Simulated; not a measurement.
# C7H16 (3,3-dimethylpentane): a chain of runs

Aim: a structure relaxation (singlet C7H16, HF/STO-3G), then vibrational wavenumbers (singlet C7H16, HF/STO-3G), then the energy (doublet [C7H16]+, UHF/STO-3G), then a structure relaxation (doublet [C7H16]+, UHF/STO-3G), then a structure relaxation (singlet C7H16, HF/3-21G), then vibrational wavenumbers (singlet C7H16, HF/3-21G) of C7H16 and its partners. 

The calculation is run with an electronic-structure code.

## Step 1: The molecule

C7H16 has 23 atoms, charge 0, and is taken as a singlet. SMILES: `CCC(C)(C)CC`. Geometry: relaxed at PBE0-D4/def2-TZVP. The run starts from this shape.

Some bond lengths: C1–C2 1.520 Å, C2–C3 1.536 Å, C3–C4 1.527 Å, C3–C5 1.527 Å, C3–C6 1.536 Å, C6–C7 1.520 Å, C1–H8 1.092 Å, C1–H9 1.092 Å, C1–H10 1.093 Å, C2–H11 1.095 Å, C2–H12 1.096 Å, C4–H13 1.093 Å, C4–H14 1.094 Å, C4–H15 1.094 Å, C5–H16 1.094 Å, C5–H17 1.093 Å. Some angles: C1–C2–C3 116.2°, C2–C3–C4 108.1°, C2–C3–C5 110.2°, C2–C3–C6 111.9°, C4–C3–C5 108.3°, C4–C3–C6 110.2°, C5–C3–C6 108.1°, C3–C6–C7 116.2°, C1–C2–H11 109.1°, C1–C2–H12 109.2°.

## Step 2: A geometry optimisation at HF/STO-3G (run 1)

Input file in.yaml:

```yaml
crystal:
  periodic: [false, false, false]
  atoms:
    - symbol: C
      position_ang: [-0.718300, 1.219800, 1.717400]
    - symbol: C
      position_ang: [0.483700, 0.530500, 1.093600]
    - symbol: C
      position_ang: [0.360100, 0.166100, -0.393800]
    - symbol: C
      position_ang: [1.632400, -0.569300, -0.808800]
    - symbol: C
      position_ang: [0.240100, 1.432200, -1.238800]
    - symbol: C
      position_ang: [-0.872400, -0.709000, -0.668400]
    - symbol: C
      position_ang: [-0.970600, -1.998600, 0.129300]
    - symbol: H
      position_ang: [-0.961900, 2.155800, 1.209700]
    - symbol: H
      position_ang: [-0.521500, 1.460100, 2.764800]
    - symbol: H
      position_ang: [-1.609500, 0.588000, 1.691700]
    - symbol: H
      position_ang: [0.708900, -0.379800, 1.659700]
    - symbol: H
      position_ang: [1.365400, 1.172500, 1.206100]
    - symbol: H
      position_ang: [1.794800, -1.469300, -0.210900]
    - symbol: H
      position_ang: [2.508100, 0.072900, -0.678600]
    - symbol: H
      position_ang: [1.589000, -0.865900, -1.860800]
    - symbol: H
      position_ang: [1.089800, 2.099900, -1.068600]
    - symbol: H
      position_ang: [-0.674600, 1.985900, -1.013700]
    - symbol: H
      position_ang: [0.218800, 1.183700, -2.303700]
    - symbol: H
      position_ang: [-1.772900, -0.110200, -0.494500]
    - symbol: H
      position_ang: [-0.879200, -0.946300, -1.738900]
    - symbol: H
      position_ang: [-1.035000, -1.809700, 1.203600]
    - symbol: H
      position_ang: [-1.864300, -2.558400, -0.155600]
    - symbol: H
      position_ang: [-0.110900, -2.650800, -0.040700]
basis:
  gaussian:
    orbitals: STO-3G
hamiltonian:
  xc: hf
relax:
  f_tol: 0.002
output:
  orbitals: {seedname: orbitals}
```

Run with:

```sh
dft run in.yaml --threads 1 --pin off --max-ram 3480MiB --events-out events.jsonl --progress --plain --runs-dir runs
```

What it wrote:

```text
Warning: RAYON_NUM_THREADS=1 ignored (pool sized by the plan → 1); use --threads N
The last accepted step is kept in runs//last_step.txt (removed where the run ends without a failure and the disk answers)
[... 56 lines left out ...]
Total energy: -7379.73096726 eV, -271.2001108856 hartree
[... 23 lines left out ...]
Dipole moment:    -0.000130    -0.000060     0.000143 e Å
```

Run time: 21 s. Hardware: 1 thread of Arm Neoverse V1, shared host.

Steps, from the record of the run:

```
step  energy from the first frame kept (eV)  largest force (eV/Å)
   1                                 0.0000                1.5241
   2                                -0.0948                0.2509
   3                                -0.0989                0.1023
   4                                -0.0999                0.0103
   5                                -0.0999                0.0022
   6                                -0.1000                0.0020
   7                                -0.1000                0.0008
```

After the run. Some bond lengths: C1–C2 1.542 Å, C2–C3 1.560 Å, C3–C4 1.553 Å, C3–C5 1.553 Å, C3–C6 1.560 Å, C6–C7 1.542 Å, C1–H8 1.085 Å, C1–H9 1.086 Å, C1–H10 1.085 Å, C2–H11 1.087 Å, C2–H12 1.088 Å, C4–H13 1.085 Å, C4–H14 1.086 Å, C4–H15 1.086 Å, C5–H16 1.086 Å, C5–H17 1.085 Å. Some angles: C1–C2–C3 116.1°, C2–C3–C4 107.9°, C2–C3–C5 110.2°, C2–C3–C6 112.6°, C4–C3–C5 108.0°, C4–C3–C6 110.2°, C5–C3–C6 107.9°, C3–C6–C7 116.1°, C1–C2–H11 108.6°, C1–C2–H12 108.5°.

## Step 3: The harmonic vibrations at HF/STO-3G (run 2)

Input file input.yaml:

```yaml
basis:
  gaussian:
    orbitals: STO-3G
crystal:
  periodic: [false, false, false]
  atoms:
    - symbol: C
      position_ang: [-0.717755, 1.264748, 1.746144]
    - symbol: C
      position_ang: [0.490354, 0.541007, 1.117503]
    - symbol: C
      position_ang: [0.357472, 0.164815, -0.390990]
    - symbol: C
      position_ang: [1.654408, -0.577261, -0.812455]
    - symbol: C
      position_ang: [0.235974, 1.448841, -1.255207]
    - symbol: C
      position_ang: [-0.890951, -0.725708, -0.679329]
    - symbol: C
      position_ang: [-0.979714, -2.047357, 0.110532]
    - symbol: H
      position_ang: [-0.930415, 2.198764, 1.237062]
    - symbol: H
      position_ang: [-0.504464, 1.492761, 2.786359]
    - symbol: H
      position_ang: [-1.610326, 0.648925, 1.716169]
    - symbol: H
      position_ang: [0.688741, -0.363335, 1.687797]
    - symbol: H
      position_ang: [1.367771, 1.175527, 1.226598]
    - symbol: H
      position_ang: [1.824617, -1.454073, -0.197072]
    - symbol: H
      position_ang: [2.513813, 0.077570, -0.706927]
    - symbol: H
      position_ang: [1.595137, -0.893820, -1.849200]
    - symbol: H
      position_ang: [1.066304, 2.120943, -1.061836]
    - symbol: H
      position_ang: [-0.687413, 1.978375, -1.046840]
    - symbol: H
      position_ang: [0.244965, 1.194368, -2.310517]
    - symbol: H
      position_ang: [-1.788688, -0.143800, -0.484710]
    - symbol: H
      position_ang: [-0.896067, -0.958070, -1.742512]
    - symbol: H
      position_ang: [-1.036761, -1.869311, 1.179112]
    - symbol: H
      position_ang: [-1.873241, -2.589030, -0.185657]
    - symbol: H
      position_ang: [-0.123763, -2.684779, -0.083926]
hamiltonian:
  xc: hf
phonons:
  temperatures: {t_min: 298.15, t_max: 298.15, t_step: 1}
```

Run with:

```sh
dft run input.yaml --threads 1 --pin off --max-ram 3480MiB --events-out events.jsonl --progress --plain --runs-dir runs
```

What it wrote:

```text
Warning: RAYON_NUM_THREADS=1 ignored (pool sized by the plan → 1); use --threads N
[... 733 lines left out ...]
Total energy: -7379.73094740 eV, -271.2001101555 hartree
[... 23 lines left out ...]
Dipole moment:    -0.000130    -0.000060     0.000143 e Å
Vibrations: 94.06 112.58 227.92 246.10 247.41 269.76 304.66 329.95 370.48 409.00 446.07 543.55 550.27 807.46 914.85 942.33 1043.19 1105.41 1134.56 1203.63 1206.25 1209.14 1224.64 1267.60 1308.51 1320.14 1469.08 1479.42 1540.98 1565.80 1574.20 1675.70 1695.72 1737.58 1745.70 1748.76 1750.92 1829.53 1831.34 1838.40 1840.38 1843.58 1844.74 1848.72 1850.40 1854.90 1857.78 3568.67 3569.02 3575.38 3575.62 3607.85 3608.64 3719.82 3720.00 3749.29 3750.58 3750.97 3750.99 3756.04 3757.86 3763.33 3764.24 cm⁻¹, zero-point energy 7.082687 eV
```

Run time: 5.3 min. Hardware: 1 thread of Arm Neoverse V1, shared host.

## Step 4: The doublet cation: a single-point energy at UHF/STO-3G (run 3)

Input file molecule.yaml:

```yaml
crystal:
  periodic: [false, false, false]
  atoms:
    - symbol: C
      position_ang: [-0.717755, 1.264748, 1.746144]
    - symbol: C
      position_ang: [0.490354, 0.541007, 1.117503]
    - symbol: C
      position_ang: [0.357472, 0.164815, -0.390990]
    - symbol: C
      position_ang: [1.654408, -0.577261, -0.812455]
    - symbol: C
      position_ang: [0.235974, 1.448841, -1.255207]
    - symbol: C
      position_ang: [-0.890951, -0.725708, -0.679329]
    - symbol: C
      position_ang: [-0.979714, -2.047357, 0.110532]
    - symbol: H
      position_ang: [-0.930415, 2.198764, 1.237062]
    - symbol: H
      position_ang: [-0.504464, 1.492761, 2.786359]
    - symbol: H
      position_ang: [-1.610326, 0.648925, 1.716169]
    - symbol: H
      position_ang: [0.688741, -0.363335, 1.687797]
    - symbol: H
      position_ang: [1.367771, 1.175527, 1.226598]
    - symbol: H
      position_ang: [1.824617, -1.454073, -0.197072]
    - symbol: H
      position_ang: [2.513813, 0.077570, -0.706927]
    - symbol: H
      position_ang: [1.595137, -0.893820, -1.849200]
    - symbol: H
      position_ang: [1.066304, 2.120943, -1.061836]
    - symbol: H
      position_ang: [-0.687413, 1.978375, -1.046840]
    - symbol: H
      position_ang: [0.244965, 1.194368, -2.310517]
    - symbol: H
      position_ang: [-1.788688, -0.143800, -0.484710]
    - symbol: H
      position_ang: [-0.896067, -0.958070, -1.742512]
    - symbol: H
      position_ang: [-1.036761, -1.869311, 1.179112]
    - symbol: H
      position_ang: [-1.873241, -2.589030, -0.185657]
    - symbol: H
      position_ang: [-0.123763, -2.684779, -0.083926]
basis:
  gaussian:
    orbitals: STO-3G
total_charge: 1
magnetization:
  spin_polarized: true
  initial_magnetization: 1
hamiltonian:
  xc: hf
```

Run with:

```sh
dft run molecule.yaml --threads 1 --pin off --max-ram 3480MiB --events-out events.jsonl --progress --plain --runs-dir runs
```

What it wrote, shortened:

```text
Warning: RAYON_NUM_THREADS=1 ignored (pool sized by the plan → 1); use --threads N
Functional definition: HF
  name "HF"
[...]
729 factors; integrals over basis functions are off by at most 5.2e-5 eV
[...]
mean field -7370.30710568 eV, -270.8537903600 hartree, gradient 2.8e-6 eV, S^2 0.756010; 5 other end points of the search recorded, 0 dependent functions left out
reference -7370.30710568 eV, -270.8537903600 hartree; 29, 28 occupied and 22, 23 virtual orbitals, 729 factors
Total energy: -7370.30710568 eV, -270.8537903600 hartree
```

Run time: 12 s. Hardware: 1 thread of Arm Neoverse V1, shared host.

## Step 5: The doublet cation: a geometry optimisation at UHF/STO-3G (run 4)

Input file in.yaml:

```yaml
crystal:
  periodic: [false, false, false]
  atoms:
    - symbol: C
      position_ang: [-0.717755, 1.264748, 1.746144]
    - symbol: C
      position_ang: [0.490354, 0.541007, 1.117503]
    - symbol: C
      position_ang: [0.357472, 0.164815, -0.390990]
    - symbol: C
      position_ang: [1.654408, -0.577261, -0.812455]
    - symbol: C
      position_ang: [0.235974, 1.448841, -1.255207]
    - symbol: C
      position_ang: [-0.890951, -0.725708, -0.679329]
    - symbol: C
      position_ang: [-0.979714, -2.047357, 0.110532]
    - symbol: H
      position_ang: [-0.930415, 2.198764, 1.237062]
    - symbol: H
      position_ang: [-0.504464, 1.492761, 2.786359]
    - symbol: H
      position_ang: [-1.610326, 0.648925, 1.716169]
    - symbol: H
      position_ang: [0.688741, -0.363335, 1.687797]
    - symbol: H
      position_ang: [1.367771, 1.175527, 1.226598]
    - symbol: H
      position_ang: [1.824617, -1.454073, -0.197072]
    - symbol: H
      position_ang: [2.513813, 0.077570, -0.706927]
    - symbol: H
      position_ang: [1.595137, -0.893820, -1.849200]
    - symbol: H
      position_ang: [1.066304, 2.120943, -1.061836]
    - symbol: H
      position_ang: [-0.687413, 1.978375, -1.046840]
    - symbol: H
      position_ang: [0.244965, 1.194368, -2.310517]
    - symbol: H
      position_ang: [-1.788688, -0.143800, -0.484710]
    - symbol: H
      position_ang: [-0.896067, -0.958070, -1.742512]
    - symbol: H
      position_ang: [-1.036761, -1.869311, 1.179112]
    - symbol: H
      position_ang: [-1.873241, -2.589030, -0.185657]
    - symbol: H
      position_ang: [-0.123763, -2.684779, -0.083926]
basis:
  gaussian:
    orbitals: STO-3G
total_charge: 1
magnetization:
  spin_polarized: true
  initial_magnetization: 1
hamiltonian:
  xc: hf
relax: {}
```

Run with:

```sh
dft run in.yaml --threads 1 --pin off --max-ram 3480MiB --events-out events.jsonl --progress --plain --runs-dir runs
```

What it wrote, shortened:

```text
Warning: RAYON_NUM_THREADS=1 ignored (pool sized by the plan → 1); use --threads N
[... 1 set-up line as earlier in the session ...]
[... 89 lines left out ...]
Total energy: -7371.69601230 eV, -270.9048317368 hartree
[... 23 lines left out ...]
Dipole moment:    -0.037989    -0.162317    -0.321262 e Å
```

It took 50 s on 1 thread of Arm Neoverse V1, shared host.

Steps, from the record of the run:

```
step  energy from the first frame kept (eV)  largest force (eV/Å)
   1                                 0.0000                9.3041
   2                                -0.9136                2.9188
   3                                -1.2967                1.3289
   4                                -1.3698                0.5659
   5                                -1.3857                0.0980
   6                                -1.3869                0.0287
   7                                -1.3873                0.0223
   8                                -1.3876                0.0203
   9                                -1.3878                0.0260
  10                                -1.3879                0.0195
  11                                -1.3879                0.0071
```

After the run. Some bond lengths: C1–C2 1.541 Å, C2–C3 1.547 Å, C3–C4 1.539 Å, C3–C5 1.538 Å, C6–C7 1.521 Å, C1–H8 1.085 Å, C1–H9 1.086 Å, C1–H10 1.086 Å, C2–H11 1.088 Å, C2–H12 1.095 Å, C4–H13 1.085 Å, C4–H14 1.091 Å, C4–H15 1.086 Å, C5–H16 1.091 Å, C5–H17 1.085 Å, C5–H18 1.086 Å. Some angles: C1–C2–C3 117.9°, C2–C3–C4 114.6°, C2–C3–C5 117.3°, C4–C3–C5 114.5°, C1–C2–H11 110.9°, C1–C2–H12 109.0°, C3–C2–H11 109.2°, C3–C2–H12 102.5°, C2–C1–H8 111.5°, C2–C1–H9 108.2°. A long contact: C3–C6 1.916 Å.

## Step 6: A geometry optimisation at HF/3-21G (run 5)

Input file molecule.yaml:

```yaml
crystal:
  periodic: [false, false, false]
  atoms:
    - {symbol: C, position_ang: [-0.718300, 1.219800, 1.717400]}
    - {symbol: C, position_ang: [0.483700, 0.530500, 1.093600]}
    - {symbol: C, position_ang: [0.360100, 0.166100, -0.393800]}
    - {symbol: C, position_ang: [1.632400, -0.569300, -0.808800]}
    - {symbol: C, position_ang: [0.240100, 1.432200, -1.238800]}
    - {symbol: C, position_ang: [-0.872400, -0.709000, -0.668400]}
    - {symbol: C, position_ang: [-0.970600, -1.998600, 0.129300]}
    - {symbol: H, position_ang: [-0.961900, 2.155800, 1.209700]}
    - {symbol: H, position_ang: [-0.521500, 1.460100, 2.764800]}
    - {symbol: H, position_ang: [-1.609500, 0.588000, 1.691700]}
    - {symbol: H, position_ang: [0.708900, -0.379800, 1.659700]}
    - {symbol: H, position_ang: [1.365400, 1.172500, 1.206100]}
    - {symbol: H, position_ang: [1.794800, -1.469300, -0.210900]}
    - {symbol: H, position_ang: [2.508100, 0.072900, -0.678600]}
    - {symbol: H, position_ang: [1.589000, -0.865900, -1.860800]}
    - {symbol: H, position_ang: [1.089800, 2.099900, -1.068600]}
    - {symbol: H, position_ang: [-0.674600, 1.985900, -1.013700]}
    - {symbol: H, position_ang: [0.218800, 1.183700, -2.303700]}
    - {symbol: H, position_ang: [-1.772900, -0.110200, -0.494500]}
    - {symbol: H, position_ang: [-0.879200, -0.946300, -1.738900]}
    - {symbol: H, position_ang: [-1.035000, -1.809700, 1.203600]}
    - {symbol: H, position_ang: [-1.864300, -2.558400, -0.155600]}
    - {symbol: H, position_ang: [-0.110900, -2.650800, -0.040700]}
basis:
  gaussian: {orbitals: 3-21G.json}
hamiltonian: {xc: hf}
relax: {f_tol: 0.002}
output: {orbitals: {seedname: orbitals}}
```

The basis set 3-21G is read from a file made from the Basis Set Exchange's data (not shown).

Run with:

```sh
dft run molecule.yaml --threads 1 --pin off --max-ram 3480MiB --events-out events.jsonl --progress --plain --runs-dir runs
```

What it wrote, shortened:

```text
Warning: RAYON_NUM_THREADS=1 ignored (pool sized by the plan → 1); use --threads N
[... 1 set-up line as earlier in the session ...]
[... 61 lines left out ...]
Total energy: -7425.67061098 eV, -272.8883616530 hartree
[... 23 lines left out ...]
Dipole moment:    -0.003288    -0.001516     0.003597 e Å
```

Run time: 29 s. Hardware: 1 thread of Arm Neoverse V1, shared host.

Step by step:

```
step  energy from the first frame kept (eV)  largest force (eV/Å)
   1                                 0.0000                0.9872
   2                                -0.0432                0.4021
   3                                -0.0450                0.2605
   4                                -0.0507                0.0396
   5                                -0.0510                0.0183
   6                                -0.0511                0.0054
   7                                -0.0511                0.0015
   8                                -0.0511                0.0009
```

After the run. Some bond lengths: C1–C2 1.542 Å, C2–C3 1.549 Å, C3–C4 1.544 Å, C3–C5 1.544 Å, C3–C6 1.549 Å, C6–C7 1.542 Å, C1–H8 1.083 Å, C1–H9 1.085 Å, C1–H10 1.083 Å, C2–H11 1.085 Å, C2–H12 1.087 Å, C4–H13 1.084 Å, C4–H14 1.085 Å, C4–H15 1.085 Å, C5–H16 1.085 Å, C5–H17 1.084 Å. Some angles: C1–C2–C3 115.8°, C2–C3–C4 108.1°, C2–C3–C5 110.2°, C2–C3–C6 112.5°, C4–C3–C5 107.8°, C4–C3–C6 110.2°, C5–C3–C6 108.1°, C3–C6–C7 115.8°, C1–C2–H11 108.8°, C1–C2–H12 108.7°.

## Step 7: The harmonic vibrations at HF/3-21G (run 6)

Input file run.yaml:

```yaml
crystal:
  periodic: [false, false, false]
  atoms:
    - {symbol: C, position_ang: [-0.724671, 1.252028, 1.733355]}
    - {symbol: C, position_ang: [0.488854, 0.534184, 1.108672]}
    - {symbol: C, position_ang: [0.356244, 0.164256, -0.389642]}
    - {symbol: C, position_ang: [1.642724, -0.575237, -0.815530]}
    - {symbol: C, position_ang: [0.241585, 1.443988, -1.245446]}
    - {symbol: C, position_ang: [-0.885311, -0.716915, -0.675029]}
    - {symbol: C, position_ang: [-0.971774, -2.034186, 0.122151]}
    - {symbol: H, position_ang: [-0.941810, 2.181988, 1.222499]}
    - {symbol: H, position_ang: [-0.519855, 1.486054, 2.772839]}
    - {symbol: H, position_ang: [-1.611192, 0.630125, 1.703223]}
    - {symbol: H, position_ang: [0.691328, -0.368337, 1.675740]}
    - {symbol: H, position_ang: [1.363387, 1.170064, 1.215453]}
    - {symbol: H, position_ang: [1.806522, -1.463646, -0.217133]}
    - {symbol: H, position_ang: [2.504849, 0.072940, -0.693790]}
    - {symbol: H, position_ang: [1.585528, -0.869748, -1.858666]}
    - {symbol: H, position_ang: [1.085865, 2.101344, -1.063189]}
    - {symbol: H, position_ang: [-0.669678, 1.987808, -1.026266]}
    - {symbol: H, position_ang: [0.232786, 1.189228, -2.300544]}
    - {symbol: H, position_ang: [-1.780095, -0.133593, -0.484759]}
    - {symbol: H, position_ang: [-0.887389, -0.950459, -1.736164]}
    - {symbol: H, position_ang: [-1.031744, -1.848844, 1.187817]}
    - {symbol: H, position_ang: [-1.861030, -2.583623, -0.168687]}
    - {symbol: H, position_ang: [-0.115121, -2.669316, -0.066805]}
basis:
  gaussian: {orbitals: 3-21G.json}
hamiltonian: {xc: hf}
phonons: {temperatures: {t_min: 298.15, t_max: 298.15, t_step: 1}}
```

The basis set 3-21G is read from a file made from the Basis Set Exchange's data (not shown).

Run with:

```sh
dft run run.yaml --threads 1 --pin off --max-ram 3480MiB --events-out events.jsonl --progress --plain --runs-dir runs
```

What it wrote:

```text
Warning: RAYON_NUM_THREADS=1 ignored (pool sized by the plan → 1); use --threads N
[... 733 lines left out ...]
Total energy: -7425.67060962 eV, -272.8883616034 hartree
[... 23 lines left out ...]
Dipole moment:    -0.003288    -0.001516     0.003597 e Å
Vibrations: 101.16 117.59 230.10 252.11 256.10 277.79 316.81 328.89 366.49 400.26 429.83 510.74 520.13 717.98 845.06 874.37 924.68 974.38 1021.35 1066.44 1077.20 1124.03 1124.49 1145.99 1208.54 1233.32 1326.86 1348.23 1380.39 1461.51 1463.97 1513.25 1513.50 1561.55 1572.91 1573.23 1586.13 1652.36 1653.93 1665.16 1668.84 1674.63 1675.10 1680.72 1683.54 1685.08 1689.86 3186.75 3189.24 3193.04 3196.85 3202.80 3207.47 3223.78 3227.67 3239.11 3247.88 3250.84 3251.30 3258.23 3262.02 3273.34 3276.20 cm⁻¹, zero-point energy 6.333306 eV
```

Wall time 6.4 min (1 thread of Arm Neoverse V1, shared host).

## Step 8: What came out

| quantity | value |
| --- | --- |
| run 1, HF/STO-3G: total energy at the end | -271.20011 Eh |
| run 1, HF/STO-3G: dipole moment | 0.00 D |
| run 1, HF/STO-3G: HOMO energy | -10.62 eV |
| run 1, HF/STO-3G: LUMO energy | 15.51 eV |
| run 1, HF/STO-3G: HOMO–LUMO gap | 26.12 eV |
| run 2, HF/STO-3G: largest force on an atom | 0.001 eV/Å |
| run 2, HF/STO-3G: lowest harmonic wavenumber | 94 cm⁻¹ |
| run 2, HF/STO-3G: highest harmonic wavenumber | 3764 cm⁻¹ |
| run 2, HF/STO-3G: zero-point energy | 683.4 kJ/mol |
| doublet cation, run 3: total energy | -270.85379 Eh |
| doublet cation, run 3: ⟨S²⟩ | 0.756 |
| doublet cation, run 4: total energy at the end | -270.90483 Eh |
| doublet cation, run 4: ⟨S²⟩ | 0.756 |
| run 5, HF/3-21G: total energy at the end | -272.88836 Eh |
| run 5, HF/3-21G: dipole moment | 0.02 D |
| run 5, HF/3-21G: HOMO energy | -11.60 eV |
| run 5, HF/3-21G: LUMO energy | 6.51 eV |
| run 5, HF/3-21G: HOMO–LUMO gap | 18.12 eV |
| run 6, HF/3-21G: largest force on an atom | 0.001 eV/Å |
| run 6, HF/3-21G: lowest harmonic wavenumber | 101 cm⁻¹ |
| run 6, HF/3-21G: highest harmonic wavenumber | 3276 cm⁻¹ |
| run 6, HF/3-21G: zero-point energy | 611.1 kJ/mol |
| vertical ionisation energy (to the doublet cation) | 9.424 eV |
| adiabatic ionisation energy (to the doublet cation, no zero-point term) | 8.035 eV |

What this shows: The vertical ionisation energy comes to 9.42 eV (909 kJ/mol). The adiabatic ionisation energy (to the doublet cation, no zero-point term) is 8.03 eV (775 kJ/mol). The optimisation (run 1, HF/STO-3G) took 6 steps and changed the energy by -0.100 eV. Mulliken charges (run 1, HF/STO-3G) run from -0.18 on C4 to +0.06 on H22; they depend strongly on the basis. All 63 modes are real, so the shape is a minimum at this level.
